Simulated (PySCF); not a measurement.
# Ways to converge the SCF of GaCl, part 3 of 4

PySCF 2.14.0; each run moves one setting of the base script, with the edits that it forces. Earlier steps stand in the parts before.

### 5 Level shift 0.3 hartree

Variant 3 changes level shift: none → 0.3 hartree.

input.py reads:

```python
from pyscf import gto, scf, mcscf, mrpt

mol = gto.M(
    atom='Ga 0 0 0; Cl 0 0 2.175',
    basis='sbkjc',
    ecp={'Ga': 'sbkjc', 'Cl': 'sbkjc'},
    charge=0,
    spin=0,
    verbose=4,
)
mf = scf.RHF(mol)
mf.level_shift = 0.3
mf.kernel()
mc = mcscf.CASSCF(mf, 2, 2)
mc.kernel()
mc.analyze()
mrpt.NEVPT(mc).kernel()
mf.dip_moment()
print('orbital energies (hartree):', mf.mo_energy[..., max(0, mol.nelec[1]-3):mol.nelec[0]+3].round(4))
```

Launch:

```
$ OMP_NUM_THREADS=1 python input.py
```

Log:

```text
PySCF version 2.14.0

[INPUT] verbose = 4
[INPUT] num. atoms = 2
[INPUT] num. electrons = 28
[INPUT] charge = 0
[INPUT] spin (= nelec alpha-beta = 2S) = 0
[INPUT] symmetry False subgroup None
[INPUT] Mole.unit = angstrom
[INPUT] Symbol           X                Y                Z      unit          X                Y                Z       unit  Magmom
[INPUT]  1 Ga     0.000000000000   0.000000000000   0.000000000000 AA    0.000000000000   0.000000000000   0.000000000000 Bohr   0.0
[INPUT]  2 Cl     0.000000000000   0.000000000000   2.175000000000 AA    0.000000000000   0.000000000000   4.110154320929 Bohr   0.0

nuclear repulsion = 35.7650804621793
number of shells = 15
number of NR pGTOs = 78
number of NR cGTOs = 39
basis = sbkjc
ecp = {'Ga': 'sbkjc', 'Cl': 'sbkjc'}

******** <class 'pyscf.scf.hf.RHF'> ********
method = RHF
initial guess = minao
damping factor = 0
level_shift factor = 0.3
DIIS = <class 'pyscf.scf.diis.CDIIS'>
diis_start_cycle = 1
diis_space = 8
diis_damp = 0
SCF conv_tol = 1e-09
SCF conv_tol_grad = None
SCF max_cycles = 50
direct_scf = True
direct_scf_tol = 1e-13
Set gradient conv threshold to 3.16228e-05
Initial guess from minao.
init E= -262.075090435831
  HOMO = 0.456613827226174  LUMO = 0.460659581202575  gap/eV = 0.11009
cycle= 1 E= -245.443659201303  delta_E= 16.6  |g|= 13.8  |ddm|= 8.38
  HOMO = -1.30546955826145  LUMO = -0.935331070259796  gap/eV = 10.07198
cycle= 2 E= -244.031892039526  delta_E= 1.41  |g|= 13.2  |ddm|=   12
  HOMO = -0.357586941378993  LUMO = 0.0538662120744366  gap/eV = 11.19621
cycle= 3 E= -270.668885640057  delta_E= -26.6  |g|= 3.36  |ddm|= 7.86
  HOMO = -0.109901014628569  LUMO = 0.181395912806673  gap/eV = 7.92659
cycle= 4 E= -271.6365933249  delta_E= -0.968  |g|= 1.41  |ddm|= 2.26
  HOMO = -0.373688646744252  LUMO = 0.33852526456536  gap/eV = 19.38033
cycle= 5 E= -271.866748393221  delta_E= -0.23  |g|= 0.498  |ddm|= 0.873
  HOMO = -0.338095259971184  LUMO = 0.356305475709572  gap/eV = 18.89561
cycle= 6 E= -271.905771540097  delta_E= -0.039  |g|= 0.0663  |ddm|= 0.513
  HOMO = -0.349694841116825  LUMO = 0.344674391920154  gap/eV = 18.89475
cycle= 7 E= -271.908456672029  delta_E= -0.00269  |g|= 0.024  |ddm|= 0.164
  HOMO = -0.355519598641578  LUMO = 0.34066506685046  gap/eV = 18.94415
cycle= 8 E= -271.908949096105  delta_E= -0.000492  |g|= 0.00974  |ddm|= 0.0714
  HOMO = -0.355260187848191  LUMO = 0.340452047976034  gap/eV = 18.93129
cycle= 9 E= -271.909038378608  delta_E= -8.93e-05  |g|= 0.00401  |ddm|= 0.0302
  HOMO = -0.354905773520716  LUMO = 0.340505233492449  gap/eV = 18.92310
cycle= 10 E= -271.909057108223  delta_E= -1.87e-05  |g|= 0.00169  |ddm|= 0.0134
  HOMO = -0.354870510367244  LUMO = 0.340541197535748  gap/eV = 18.92312
cycle= 11 E= -271.909060798842  delta_E= -3.69e-06  |g|= 0.000713  |ddm|= 0.00572
  HOMO = -0.354835676501108  LUMO = 0.340551617507479  gap/eV = 18.92245
cycle= 12 E= -271.909061451697  delta_E= -6.53e-07  |g|= 0.000302  |ddm|= 0.00242
  HOMO = -0.354837229031648  LUMO = 0.340553383074806  gap/eV = 18.92254
cycle= 13 E= -271.909061565031  delta_E= -1.13e-07  |g|= 0.00012  |ddm|= 0.00108
  HOMO = -0.354837149730054  LUMO = 0.340553549975943  gap/eV = 18.92254
cycle= 14 E= -271.909061582575  delta_E= -1.75e-08  |g|= 4.71e-05  |ddm|= 0.000454
  HOMO = -0.354837655093331  LUMO = 0.340553546210102  gap/eV = 18.92256
cycle= 15 E= -271.909061585221  delta_E= -2.65e-09  |g|= 1.78e-05  |ddm|= 0.000182
  HOMO = -0.354837660753431  LUMO = 0.340553699838761  gap/eV = 18.92256
cycle= 16 E= -271.909061585608  delta_E= -3.87e-10  |g|= 6.96e-06  |ddm|= 7.13e-05
  HOMO = -0.354837705301654  LUMO = 0.0405539492721796  gap/eV = 10.75915
Extra cycle  E= -271.909061585665  delta_E= -5.72e-11  |g|= 3.14e-06  |ddm|= 2.81e-05
converged SCF energy = -271.909061585665

******** <class 'pyscf.mcscf.mc1step.CASSCF'> ********
CAS (1e+1e, 2o), ncore = 13, nvir = 24
max_cycle_macro = 50
max_cycle_micro = 4
conv_tol = 1e-07
conv_tol_grad = None
orbital rotation max_stepsize = 0.02
orbital rotation threshold for CI restart = 0.01
augmented hessian ah_max_cycle = 30
augmented hessian ah_conv_tol = 1e-12
augmented hessian ah_linear dependence = 1e-14
augmented hessian ah_level shift = 1e-08
augmented hessian ah_start_tol = 2.5
augmented hessian ah_start_cycle = 3
augmented hessian ah_grad_trust_region = 3
kf_trust_region = 3
kf_interval = 4
ci_response_space = 4
ci_grad_trust_region = 3
with_dep4 0
natorb = False
canonicalization = True
sorting_mo_energy = False
ao2mo_level = 2
internal_rotation = False
******** <class 'pyscf.fci.direct_spin1.FCISolver'> ********
max. cycles = 50
conv_tol = 1e-08
davidson only = False
linear dependence = 1e-12
level shift = 0.001
max iter space = 12
nroots = 1
pspace_size = 400
spin = None
CASCI E = -271.912502430699  S^2 = 0.0000000
Set conv_tol_grad to 0.000316228
macro iter   1 ( 21 JK    4 micro), CASSCF E = -271.919381404162  dE = -6.87897346e-03  S^2 = 0.0000000
               |grad[o]|=0.011  |grad[c]|=0.0135  |ddm|=0.0319  |maxRot[o]|=0.308
macro iter   2 ( 21 JK    4 micro), CASSCF E = -271.922184223471  dE = -2.80281931e-03  S^2 = 0.0000000
               |grad[o]|=0.0135  |grad[c]|=0.00315  |ddm|=0.00566  |maxRot[o]|=0.159
macro iter   3 ( 16 JK    4 micro), CASSCF E = -271.923073903239  dE = -8.89679768e-04  S^2 = 0.0000000
               |grad[o]|=0.007  |grad[c]|=0.00206  |ddm|=0.00168  |maxRot[o]|=0.124
macro iter   4 (  9 JK    3 micro), CASSCF E = -271.923137820052  dE = -6.39168131e-05  S^2 = 0.0000000
               |grad[o]|=0.00199  |grad[c]|=0.000574  |ddm|=0.000935  |maxRot[o]|=0.0377
macro iter   5 (  6 JK    2 micro), CASSCF E = -271.923139266822  dE = -1.44677017e-06  S^2 = 0.0000000
               |grad[o]|=0.000382  |grad[c]|=1.88e-05  |ddm|=0.000172  |maxRot[o]|=0.00629
macro iter   6 (  1 JK    1 micro), CASSCF E = -271.923139266822  dE =  0.00000000e+00  S^2 = 0.0000000
               |grad[o]|=1.27e-05  |grad[c]|=7.21e-15  |ddm|=8.88e-16  |maxRot[o]|=    0
1-step CASSCF converged in   6 macro ( 74 JK  18 micro) steps
CASSCF canonicalization
Density matrix diagonal elements [1.94991714 0.05008286]
CASSCF energy = -271.923139266822
CASCI E = -271.923139266822  E(CI) = -1.20858828141627  S^2 = 0.0000000
Natural occ [1.94991714 0.05008286]
Natural orbital (expansion on meta-Lowdin AOs) in CAS space
               #1        #2
0 Ga 3s         -0.06506   0.00000
0 Ga 4s          0.88149   0.00000
0 Ga 5s          0.25958   0.00000
0 Ga 6s          0.03581  -0.00000
0 Ga 3px        -0.00000  -0.00846
0 Ga 3py        -0.00000  -0.08790
0 Ga 3pz         0.02461  -0.00000
0 Ga 4px         0.00000   0.07224
0 Ga 4py        -0.00000   0.75034
0 Ga 4pz        -0.30431   0.00000
0 Ga 5px         0.00000   0.05149
0 Ga 5py         0.00000   0.53485
0 Ga 5pz        -0.10618  -0.00000
0 Ga 6px         0.00000   0.02057
0 Ga 6py        -0.00000   0.21368
0 Ga 6pz        -0.04208   0.00000
0 Ga 3dxy        0.01562  -0.00000
0 Ga 3dyz        0.00000   0.04773
0 Ga 3dz^2      -0.02638   0.00000
0 Ga 3dxz       -0.00000   0.00460
0 Ga 3dx2-y2    -0.08036  -0.00000
0 Ga 4dxy        0.00545   0.00000
0 Ga 4dyz        0.00000  -0.02142
0 Ga 4dz^2      -0.01522   0.00000
0 Ga 4dxz       -0.00000  -0.00206
0 Ga 4dx2-y2    -0.02803   0.00000
0 Ga 5dxy        0.00556   0.00000
0 Ga 5dyz        0.00000  -0.15919
0 Ga 5dz^2      -0.02668  -0.00000
0 Ga 5dxz       -0.00000  -0.01533
0 Ga 5dx2-y2    -0.02860   0.00000
1 Cl 3s         -0.09049  -0.00000
1 Cl 4s         -0.03593   0.00000
1 Cl 3px         0.00000  -0.01897
1 Cl 3py         0.00000  -0.19699
1 Cl 3pz         0.14553  -0.00000
1 Cl 4px        -0.00000  -0.01411
1 Cl 4py         0.00000  -0.14655
1 Cl 4pz         0.05628   0.00000
<mo_coeff-mcscf|mo_coeff-hf>  1      1        0.99999831
<mo_coeff-mcscf|mo_coeff-hf>  2      2        0.41379013
<mo_coeff-mcscf|mo_coeff-hf>  2      3        0.91037228
<mo_coeff-mcscf|mo_coeff-hf>  3      2        0.91037212
<mo_coeff-mcscf|mo_coeff-hf>  3      3       -0.41379006
<mo_coeff-mcscf|mo_coeff-hf>  4      4        0.99999993
<mo_coeff-mcscf|mo_coeff-hf>  5      5        0.95452890
<mo_coeff-mcscf|mo_coeff-hf>  6      6        0.61643827
<mo_coeff-mcscf|mo_coeff-hf>  6      7        0.78740323
<mo_coeff-mcscf|mo_coeff-hf>  7      8        0.99519842
<mo_coeff-mcscf|mo_coeff-hf>  8      9        0.99519736
<mo_coeff-mcscf|mo_coeff-hf>  9      6        0.74798104
<mo_coeff-mcscf|mo_coeff-hf>  9      7       -0.58557552
<mo_coeff-mcscf|mo_coeff-hf>  10     10       0.99816312
<mo_coeff-mcscf|mo_coeff-hf>  11     11       0.88767057
<mo_coeff-mcscf|mo_coeff-hf>  11     14       0.46026764
<mo_coeff-mcscf|mo_coeff-hf>  12     12       0.99666633
<mo_coeff-mcscf|mo_coeff-hf>  13     13       0.99668215
<mo_coeff-mcscf|mo_coeff-hf>  14     11      -0.45594326
<mo_coeff-mcscf|mo_coeff-hf>  14     14       0.88271274
<mo_coeff-mcscf|mo_coeff-hf>  15     15       0.88802284
<mo_coeff-mcscf|mo_coeff-hf>  15     20       0.42465938
<mo_coeff-mcscf|mo_coeff-hf>  16     16       0.99999345
<mo_coeff-mcscf|mo_coeff-hf>  17     17       0.99997806
<mo_coeff-mcscf|mo_coeff-hf>  18     15      -0.43682402
<mo_coeff-mcscf|mo_coeff-hf>  18     20       0.89881952
<mo_coeff-mcscf|mo_coeff-hf>  19     18       0.99990239
<mo_coeff-mcscf|mo_coeff-hf>  20     19       0.99998940
<mo_coeff-mcscf|mo_coeff-hf>  21     21       0.99990100
<mo_coeff-mcscf|mo_coeff-hf>  22     22       0.99999764
<mo_coeff-mcscf|mo_coeff-hf>  23     23       0.60545697
<mo_coeff-mcscf|mo_coeff-hf>  23     24       0.79542025
<mo_coeff-mcscf|mo_coeff-hf>  24     23       0.79570958
<mo_coeff-mcscf|mo_coeff-hf>  24     24      -0.60567724
<mo_coeff-mcscf|mo_coeff-hf>  25     25       0.96459032
<mo_coeff-mcscf|mo_coeff-hf>  26     26       0.96463706
<mo_coeff-mcscf|mo_coeff-hf>  27     28       0.97077027
<mo_coeff-mcscf|mo_coeff-hf>  28     27       0.98616929
<mo_coeff-mcscf|mo_coeff-hf>  29     29       0.99998712
<mo_coeff-mcscf|mo_coeff-hf>  30     31       0.96080437
<mo_coeff-mcscf|mo_coeff-hf>  31     30       0.96117960
<mo_coeff-mcscf|mo_coeff-hf>  32     32       0.99999966
<mo_coeff-mcscf|mo_coeff-hf>  33     33       0.96388785
<mo_coeff-mcscf|mo_coeff-hf>  34     34       0.96382155
<mo_coeff-mcscf|mo_coeff-hf>  35     35       0.97260255
<mo_coeff-mcscf|mo_coeff-hf>  36     36       0.97260244
<mo_coeff-mcscf|mo_coeff-hf>  37     37       0.99993094
<mo_coeff-mcscf|mo_coeff-hf>  38     38       0.99999991
<mo_coeff-mcscf|mo_coeff-hf>  39     39       1.00000000
** Largest CI components **
  [alpha occ-orbitals] [beta occ-orbitals]            CI coefficient
  [0]                  [0]                            -0.987399902796
  [1]                  [1]                             0.158244848124
 ** Mulliken pop on meta-lowdin orthogonal AOs  **
 ** Mulliken pop  **
pop of  0 Ga 3s           1.97377
pop of  0 Ga 4s           1.71774
pop of  0 Ga 5s           0.15547
pop of  0 Ga 6s           0.02844
pop of  0 Ga 3px          1.94939
pop of  0 Ga 3py          1.95006
pop of  0 Ga 3pz          1.95370
pop of  0 Ga 4px          0.16199
pop of  0 Ga 4py          0.18376
pop of  0 Ga 4pz          0.51110
pop of  0 Ga 5px          0.00715
pop of  0 Ga 5py          0.02100
pop of  0 Ga 5pz          0.07655
pop of  0 Ga 6px          0.04370
pop of  0 Ga 6py          0.04575
pop of  0 Ga 6pz          0.05266
pop of  0 Ga 3dxy         1.72249
pop of  0 Ga 3dyz         1.72434
pop of  0 Ga 3dz^2        1.72656
pop of  0 Ga 3dxz         1.72382
pop of  0 Ga 3dx2-y2      1.72159
pop of  0 Ga 4dxy         0.17932
pop of  0 Ga 4dyz         0.17864
pop of  0 Ga 4dz^2        0.17743
pop of  0 Ga 4dxz         0.17881
pop of  0 Ga 4dx2-y2      0.17942
pop of  0 Ga 5dxy         0.09818
pop of  0 Ga 5dyz         0.10421
pop of  0 Ga 5dz^2        0.09762
pop of  0 Ga 5dxz         0.10319
pop of  0 Ga 5dx2-y2      0.09876
pop of  1 Cl 3s           1.72597
pop of  1 Cl 4s           0.03039
pop of  1 Cl 3px          1.69834
pop of  1 Cl 3py          1.70621
pop of  1 Cl 3pz          1.62570
pop of  1 Cl 4px          0.13406
pop of  1 Cl 4py          0.13565
pop of  1 Cl 4pz          0.09705
 ** Mulliken atomic charges  **
charge of    0Ga =      0.15338
charge of    1Cl =     -0.15338
Mulliken spin population analysis on meta-Lowdin AOs:
 ** Mulliken pop on meta-lowdin orthogonal AOs  **
 ** Mulliken pop  **
pop of  0 Ga 3s           0.00000
pop of  0 Ga 4s          -0.00000
pop of  0 Ga 5s           0.00000
pop of  0 Ga 6s          -0.00000
pop of  0 Ga 3px          0.00000
pop of  0 Ga 3py          0.00000
pop of  0 Ga 3pz          0.00000
pop of  0 Ga 4px          0.00000
pop of  0 Ga 4py         -0.00000
pop of  0 Ga 4pz         -0.00000
pop of  0 Ga 5px         -0.00000
pop of  0 Ga 5py          0.00000
pop of  0 Ga 5pz          0.00000
pop of  0 Ga 6px          0.00000
pop of  0 Ga 6py         -0.00000
pop of  0 Ga 6pz         -0.00000
pop of  0 Ga 3dxy         0.00000
pop of  0 Ga 3dyz         0.00000
pop of  0 Ga 3dz^2        0.00000
pop of  0 Ga 3dxz         0.00000
pop of  0 Ga 3dx2-y2      0.00000
pop of  0 Ga 4dxy         0.00000
pop of  0 Ga 4dyz        -0.00000
pop of  0 Ga 4dz^2       -0.00000
pop of  0 Ga 4dxz         0.00000
pop of  0 Ga 4dx2-y2      0.00000
pop of  0 Ga 5dxy         0.00000
pop of  0 Ga 5dyz         0.00000
pop of  0 Ga 5dz^2        0.00000
pop of  0 Ga 5dxz         0.00000
pop of  0 Ga 5dx2-y2      0.00000
pop of  1 Cl 3s           0.00000
pop of  1 Cl 4s          -0.00000
pop of  1 Cl 3px         -0.00000
pop of  1 Cl 3py          0.00000
pop of  1 Cl 3pz         -0.00000
pop of  1 Cl 4px          0.00000
pop of  1 Cl 4py         -0.00000
pop of  1 Cl 4pz          0.00000
 ** Mulliken atomic charges  **
charge of    0Ga =     21.00000
charge of    1Cl =      7.00000
spop of 0 Ga 3s         0.00000
spop of 0 Ga 4s        -0.00000
spop of 0 Ga 5s         0.00000
spop of 0 Ga 6s        -0.00000
spop of 0 Ga 3px        0.00000
spop of 0 Ga 3py        0.00000
spop of 0 Ga 3pz        0.00000
spop of 0 Ga 4px        0.00000
spop of 0 Ga 4py       -0.00000
spop of 0 Ga 4pz       -0.00000
spop of 0 Ga 5px       -0.00000
spop of 0 Ga 5py        0.00000
spop of 0 Ga 5pz        0.00000
spop of 0 Ga 6px        0.00000
spop of 0 Ga 6py       -0.00000
spop of 0 Ga 6pz       -0.00000
spop of 0 Ga 3dxy       0.00000
spop of 0 Ga 3dyz       0.00000
spop of 0 Ga 3dz^2      0.00000
spop of 0 Ga 3dxz       0.00000
spop of 0 Ga 3dx2-y2    0.00000
spop of 0 Ga 4dxy       0.00000
spop of 0 Ga 4dyz      -0.00000
spop of 0 Ga 4dz^2     -0.00000
spop of 0 Ga 4dxz       0.00000
spop of 0 Ga 4dx2-y2    0.00000
spop of 0 Ga 5dxy       0.00000
spop of 0 Ga 5dyz       0.00000
spop of 0 Ga 5dz^2      0.00000
spop of 0 Ga 5dxz       0.00000
spop of 0 Ga 5dx2-y2    0.00000
spop of 1 Cl 3s         0.00000
spop of 1 Cl 4s        -0.00000
spop of 1 Cl 3px       -0.00000
spop of 1 Cl 3py        0.00000
spop of 1 Cl 3pz       -0.00000
spop of 1 Cl 4px        0.00000
spop of 1 Cl 4py       -0.00000
spop of 1 Cl 4pz        0.00000
Mulliken atomic spins:
spin of  0Ga =      0.00000
spin of  1Cl =      0.00000

******** <class 'pyscf.mrpt.nevpt2.NEVPT'> ********
NEVPT2 (1e+1e, 2o), ncore = 13, nvir = 24
root = 0
Natural occ [1.94991714 0.05008286]
Natural orbital (expansion on meta-Lowdin AOs) in CAS space
               #1        #2
0 Ga 3s         -0.06506   0.00000
0 Ga 4s          0.88149   0.00000
0 Ga 5s          0.25958   0.00000
0 Ga 6s          0.03581  -0.00000
0 Ga 3px        -0.00000  -0.00846
0 Ga 3py        -0.00000  -0.08790
0 Ga 3pz         0.02461  -0.00000
0 Ga 4px         0.00000   0.07224
0 Ga 4py        -0.00000   0.75034
0 Ga 4pz        -0.30431   0.00000
0 Ga 5px         0.00000   0.05149
0 Ga 5py         0.00000   0.53485
0 Ga 5pz        -0.10618  -0.00000
0 Ga 6px         0.00000   0.02057
0 Ga 6py        -0.00000   0.21368
0 Ga 6pz        -0.04208   0.00000
0 Ga 3dxy        0.01562  -0.00000
0 Ga 3dyz        0.00000   0.04773
0 Ga 3dz^2      -0.02638   0.00000
0 Ga 3dxz       -0.00000   0.00460
0 Ga 3dx2-y2    -0.08036  -0.00000
0 Ga 4dxy        0.00545   0.00000
0 Ga 4dyz        0.00000  -0.02142
0 Ga 4dz^2      -0.01522   0.00000
0 Ga 4dxz       -0.00000  -0.00206
0 Ga 4dx2-y2    -0.02803   0.00000
0 Ga 5dxy        0.00556   0.00000
0 Ga 5dyz        0.00000  -0.15919
0 Ga 5dz^2      -0.02668  -0.00000
0 Ga 5dxz       -0.00000  -0.01533
0 Ga 5dx2-y2    -0.02860   0.00000
1 Cl 3s         -0.09049  -0.00000
1 Cl 4s         -0.03593   0.00000
1 Cl 3px         0.00000  -0.01897
1 Cl 3py         0.00000  -0.19699
1 Cl 3pz         0.14553  -0.00000
1 Cl 4px        -0.00000  -0.01411
1 Cl 4py         0.00000  -0.14655
1 Cl 4pz         0.05628   0.00000
<CAS-nat-orb|mo-hf>  14     11      -0.45594326
<CAS-nat-orb|mo-hf>  14     14       0.88271274
<CAS-nat-orb|mo-hf>  15     15       0.88802284
<CAS-nat-orb|mo-hf>  15     20       0.42465938
Sr    (-1)',   E = -0.00000000007219
Si    (+1)',   E = -0.00000000050476
Sijrs (0)  ,   E = -0.36141608675966
Sijr  (+1) ,   E = -0.01390087824450
Srsi  (-1) ,   E = -0.01582012979410
Srs   (-2) ,   E = -0.00872772203141
Sij   (+2) ,   E = -0.00026358002360
Sir   (0)' ,   E = -0.00395367721120
Nevpt2 Energy = -0.404082074641411
Dipole moment(X, Y, Z, Debye): -0.00000, -0.00000, -3.08519
orbital energies (hartree): [-0.4442 -0.4442 -0.3548  0.0406  0.0406  0.132 ]
```

Wall time 1.6 s (1 thread of Intel Xeon 6975P-C, shared host).

Outcome: E(SCF) = -271.909062 Eh (no change), 16 cycles, E(CAS) − E(SCF) = -0.01408 Eh, NEVPT2 = -0.40408 Eh, μ = 3.09 D (of the SCF density).

Natural occupations of the active orbitals: 1.95, 0.05. All lie within 0.1 of a whole number.

[end of part 3 of 4]
